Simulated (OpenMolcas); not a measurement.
**Nb³⁺ among point charges: CASSCF levels and susceptibility**

Aim: the splitting of the states of Nb³⁺ in the field of 5 point charges, its lowest levels with spin-orbit coupling and its magnetic susceptibility.

Method: state-averaged CASSCF, spin-orbit coupling by RASSI with atomic mean-field integrals. Code: OpenMolcas 26.06.

1 further run of the same task is left out (it didn't finish).

### 1 Starting point

- Species: Nb³⁺ (niobium, Z = 41, 38 electrons)
- Basis: ANO-RCC-VDZP [6s5p3d1f], 43 functions
- Scalar Hamiltonian: DKH2, point nucleus
- Inactive shells: 1s 2s 2p 3s 3p 3d 4s 4p
- Active space: 2 electrons in 5 orbitals (4d)
- Some configurations of this space: 4d2
- Orbitals: optimised for each spin and parity, averaged over all roots

Outer shells as boxes (Hund's rule):

4d2
```
4d [↑ ][↑ ][  ][  ][  ]
```

The ion sits among 5 point charges of -2 e arranged as a trigonal bipyramid (D3h), 1.82 Å from the ion, with the axial distance 1.911 Å. The active orbitals were held to one l.

Each step is its own input file, run in one work folder so that later steps find the files of earlier ones. Labels, J, g values, rates, χT and fits are worked out afterwards by a script from the matrices that RASSI stores.

### 2 One- and two-electron integrals

The input, a.inp:

```
&GATEWAY
Coord
1

Nb 0.0 0.0 0.0
Basis=ANO-RCC-VDZP
Group=NoSym
NoMove
AngMom=0.0 0.0 0.0
AMFI
XField
5 Angstrom 0
1.820000 0.000000 0.000000 -2.000000
-0.910000 1.576166 0.000000 -2.000000
-0.910000 -1.576166 0.000000 -2.000000
0.000000 0.000000 1.911000 -2.000000
0.000000 0.000000 -1.911000 -2.000000
&SEWARD
```

Launch:

```sh
$ OMP_NUM_THREADS=1 MOLCAS_MEM=1689 MOLCAS_PROJECT=a pymolcas a.inp > a.log
```

What it wrote:

```text
Basis set label: NB.ANO-RCC...6S5P3D1F.

      Electronic valence basis set:
      ------------------
      Associated Effective Charge  41.000000 au
      Associated Actual Charge     41.000000 au
      Nuclear Model: Point charge

      Shell  nPrim  nBasis  Cartesian Spherical Contaminant
         s      21       6        X
         p      18       5        X
         d      13       3                 X
         f       6       1                 X
                  Relativistic Douglas-Kroll-Hess integrals:
                    - DKH order of Hamiltonian: 2
                    - DKH order of Properties : 0
                  Atomic mean-field integrals
```

### 3 Reference wave functions, triplets, 10 roots

The input, a.inp:

```
&RASSCF
FileOrb=start.orb
Symmetry=1
Spin=3
nActEl=2 0 0
Inactive=18
Ras2=5
CIRoot=10 10 1
SDav=10
CIMx=300
Iter=120 100
PrWF=0.3
OrbListing=Nothing
MaxOrb=0
SupSym
1
15 10 11 12 13 14 19 20 21 22 23 32 33 34 35 36
>>> COPY $Project.JobIph JOB001
```

start.orb holds the contracted functions of the basis, ordered by shell, or the orbitals of the step before.

What it wrote (excerpt; [...] marks lines left out):

```text
[...]
      Number of active orbitals                  5
[...]
      Spin quantum number                      1.0
[...]
      Active orbitals                            5
[...]
      Number of CSFs                            10
      Number of root(s) required                10
[...]
      Convergence after  9 iterations
[...]
      Natural orbitals and occupation numbers for root  1
      sym 1:   0.022786   0.977214  -0.000000   0.977214   0.022786
      Natural orbitals and occupation numbers for root  2
      sym 1:   0.499999   0.500001  -0.000000   0.499999   0.500001
      Natural orbitals and occupation numbers for root  3
      sym 1:   0.499999   0.499999  -0.000000   0.500001   0.500001
::    RASSCF root number  1 Total energy:  -3823.86621796
::    RASSCF root number  2 Total energy:  -3823.83129744
::    RASSCF root number  3 Total energy:  -3823.83129744
[...]
::    RASSCF root number  7 Total energy:  -3823.73041668
::    RASSCF root number  8 Total energy:  -3823.73041668
::    RASSCF root number  9 Total energy:  -3823.71786089
::    RASSCF root number 10 Total energy:  -3823.71786086
```

### 4 CASSCF: singlets, 15 roots

The input, a.inp:

```
&RASSCF
FileOrb=start.orb
Symmetry=1
Spin=1
nActEl=2 0 0
Inactive=18
Ras2=5
CIRoot=15 15 1
SDav=15
CIMx=300
Iter=120 100
PrWF=0.3
OrbListing=Nothing
MaxOrb=0
SupSym
1
15 10 11 12 13 14 19 20 21 22 23 32 33 34 35 36
>>> COPY $Project.JobIph JOB002
```

What it wrote (excerpt; [...] marks lines left out):

```text
[...]
      Number of active orbitals                  5
[...]
      Spin quantum number                      0.0
[...]
      Active orbitals                            5
[...]
      Number of CSFs                            15
      Number of root(s) required                15
[...]
      Convergence after  7 iterations
[...]
      Natural orbitals and occupation numbers for root  1
      sym 1:   0.004017   0.000000   0.995983   0.995983   0.004017
      Natural orbitals and occupation numbers for root  2
      sym 1:   0.004017   0.004017   0.995983   0.995983  -0.000000
      Natural orbitals and occupation numbers for root  3
      sym 1:   0.001296   0.127155   0.872197   0.872197   0.127155
::    RASSCF root number  1 Total energy:  -3823.82487215
::    RASSCF root number  2 Total energy:  -3823.82487215
::    RASSCF root number  3 Total energy:  -3823.80229904
[...]
::    RASSCF root number 12 Total energy:  -3823.69726307
::    RASSCF root number 13 Total energy:  -3823.66398072
::    RASSCF root number 14 Total energy:  -3823.66398068
::    RASSCF root number 15 Total energy:  -3823.54340987
```

### 5 RASSI: spin-orbit coupling between the states

The input, a.inp:

```
&RASSI
NrOfJobIphs=2 10 15
1 2 3 4 5 6 7 8 9 10
1 2 3 4 5 6 7 8 9 10 11 12 13 14 15
IphNames
JOB001
JOB002
EJob
SpinOrbit
DIPRint=1.0
SOCoupling=1000.0
Subsets=2
Property=9
'ANGMOM' 1 'ANGMOM' 2 'ANGMOM' 3 'MLTPL  1' 1 'MLTPL  1' 2 'MLTPL  1' 3
'AMFI' 1 'AMFI' 2 'AMFI' 3
SOProperty=3
'ANGMOM' 1 'ANGMOM' 2 'ANGMOM' 3
```

What it wrote (excerpt; [...] marks lines left out):

```text
SPIN-FREE ENERGIES:
  (Shifted by EMIN (a.u.) =      -3823.8662179648)
 SF State       Relative EMIN(au)   Rel lowest level(eV)    D:o, cm**(-1)      L_eff
     1             0.0000000000        0.0000000000              0.0000         2.8
     2             0.0349205283        0.9502359841           7664.1701         3.0
     3             0.0349205283        0.9502359841           7664.1701         3.0
    11             0.0413458195        1.1250770651           9074.3585         3.1
    12             0.0413458195        1.1250770651           9074.3585         3.1
     4             0.0467985983        1.2734547353          10271.1051         2.7
     5             0.0467986016        1.2734548241          10271.1058         2.7
    13             0.0639189237        1.7393225200          14028.5822         3.0
    14             0.0757221403        2.0605044075          16619.0888         2.2
    15             0.0757221415        2.0605044391          16619.0891         2.2
[...]
Eigenvalues of complex Hamiltonian:
   -----------------------------------
  (Shifted by EMIN (a.u.) =      -3823.8662179648)
 SO State       Relative EMIN(au)   Rel lowest level(eV)    D:o, cm**(-1)     J-value
     1            -0.0003667604        0.0000000000              0.0000         2.9
     2            -0.0002086536        0.0043023055             34.7004         2.8
     3            -0.0002086536        0.0043023050             34.7004         2.8
     4             0.0306218769        0.8432437807           6801.2198         1.5
     5             0.0306218774        0.8432437934           6801.2199         1.5
     6             0.0348356066        0.9579052049           7726.0265         1.7
     7             0.0348356066        0.9579052049           7726.0265         1.7
     8             0.0385468284        1.0588926953           8540.5456         1.5
     9             0.0385468284        1.0588926953           8540.5456         1.5
    10             0.0417177702        1.1451784185           9236.4869         2.4
    11             0.0417177714        1.1451784510           9236.4871         2.4
[...]
```

Time for these steps: 6.6 s (1 thread of Intel Xeon Platinum 8259CL at 2.50GHz (Skylake/Cascade Lake), shared host).

Spin-free states, with their symmetry labels:

| state | degeneracy | E (cm-1) | free-ion L (%) |
| --- | --- | --- | --- |
| 3A2 | 1 | 0 | F (89) |
| triplet | 2 | 7664 | F (100) |
| 1E | 2 | 9074 | G (51) |
| 3E | 2 | 10271 | F (84) |
| 1A1 | 1 | 14029 | G (52) |
| 1E | 2 | 16619 | D (90) |
| singlet | 2 | 20584 | G (100) |
| 3A2 | 1 | 26291 | P (89) |
| 3E | 2 | 29805 | P (84) |
| 1E | 2 | 31059 | G (100) |
| 3E | 2 | 32561 | F (100) |
| 1E | 2 | 35113 | G (90) |
| 1A1 | 1 | 37081 | D (51) |
| 1E | 2 | 44386 | D (51) |
| 1A1 | 1 | 70848 | S (45) |

With spin-orbit coupling:

| E (cm-1) | Degeneracy | Label | 2S+1 | g |
| --- | --- | --- | --- | --- |
| 0.0 | 1 | A1 | 3 |  |
| 34.7 | 2 | E | 3 | 0.00 0.00 4.00 |
| 6801 | 2 | E | 3 | 0.00 0.00 2.10 |
| 7726 | 2 |  | 3 | 0.00 0.00 6.00 |
| 8541 | 2 | E | 3 | 0.00 0.00 10.00 |
| 9236 | 2 | E | 1 | 0.00 0.00 3.92 |
| 10004 | 1 | A2 | 3 |  |
| 10031 | 1 | A1 | 3 |  |
| 10273 | 2 | E | 3 | 0.00 0.00 2.00 |
| 10696 | 2 | E | 3 | 0.00 0.00 5.98 |
| 14093 | 1 | A1 | 1 |  |
| 16755 | 2 | E | 1 | 0.00 0.00 2.00 |
| 20654 | 2 |  | 1 | 0.00 0.00 6.00 |
| 26276 | 1 | A1 | 3 |  |
| 26387 | 2 | E | 3 | 0.00 0.00 4.00 |
| 29651 | 1 | A2 | 3 |  |
| 29679 | 1 | A1 | 3 |  |
| 29872 | 2 | E | 3 | 0.00 0.00 1.99 |
| 30108 | 2 | E | 3 | 0.00 0.00 5.98 |
| 31150 | 2 | E | 1 | 0.00 0.00 8.00 |
| 32079 | 2 | E | 3 | 0.00 0.00 0.04 |
| 32661 | 2 | E | 3 | 0.00 0.00 4.02 |
| 33252 | 2 |  | 3 | 0.00 0.00 8.00 |
| 35240 | 2 | E | 1 | 0.00 0.00 1.98 |

Labels of spin-orbit levels are those of the rotation subgroup (D3 for D3h). Principal g values are given for doublets only; a zero marks a field direction without first-order Zeeman splitting.

Powder χT (cm³ K/mol): 0.06 at 2 K, 0.16 at 5 K, 0.31 at 10 K, 0.56 at 20 K, 0.78 at 50 K, 0.84 at 100 K, 0.86 at 150 K, 0.87 at 200 K, 0.88 at 250 K, 0.89 at 300 K.

Orbitals of the lowest block (energies include the constant potential of the surroundings):

| shell | space | energy (hartree) | mean occupation | ⟨r²⟩ (bohr²) |
| --- | --- | --- | --- | --- |
| 1s | inactive | -699.6151 | 2.000 | 0.00172 |
| 2s | inactive | -99.1967 | 2.000 | 0.0292 |
| 2p | inactive | -88.2126 | 6.000 | 0.0231 |
| 3s | inactive | -16.3741 | 2.000 | 0.222 |
| 3p | inactive | -12.6737 | 6.000 | 0.228 |
| 3d | inactive | -6.6045 | 10.000 | 0.224 |
| 4s | inactive | -1.0001 | 2.000 | 1.52 |
| 4p | inactive | 0.0996 | 6.000 | 1.85 |
| 4d | RAS2 |  | 2.000 | 4.42 |

### 6 What came out

| quantity | value |
| --- | --- |
| method | CASSCF |
| spin-free ground state | 3A2, 1-fold in its orbital part |
| first state of the same spin within the active space | triplet at 7660 cm⁻¹ |
| lowest level | 1-fold A1 |
| next level | 34.7 cm⁻¹ |
| χT at 300 K | 0.89 cm³ K/mol |
| effective moment at 300 K | 2.67 μB |

In words: The spin-free ground state (3A2) comes to 89 % from free-ion F terms and keeps the highest spin of the shell. χT at 300 K is 0.89, against 1.00 cm³ K/mol for the spin alone, so spin-orbit coupling lowers it. The field of point charges can differ much from that of real complexes. Point charges carry no covalency, so the field is a model and not that of real ligands.
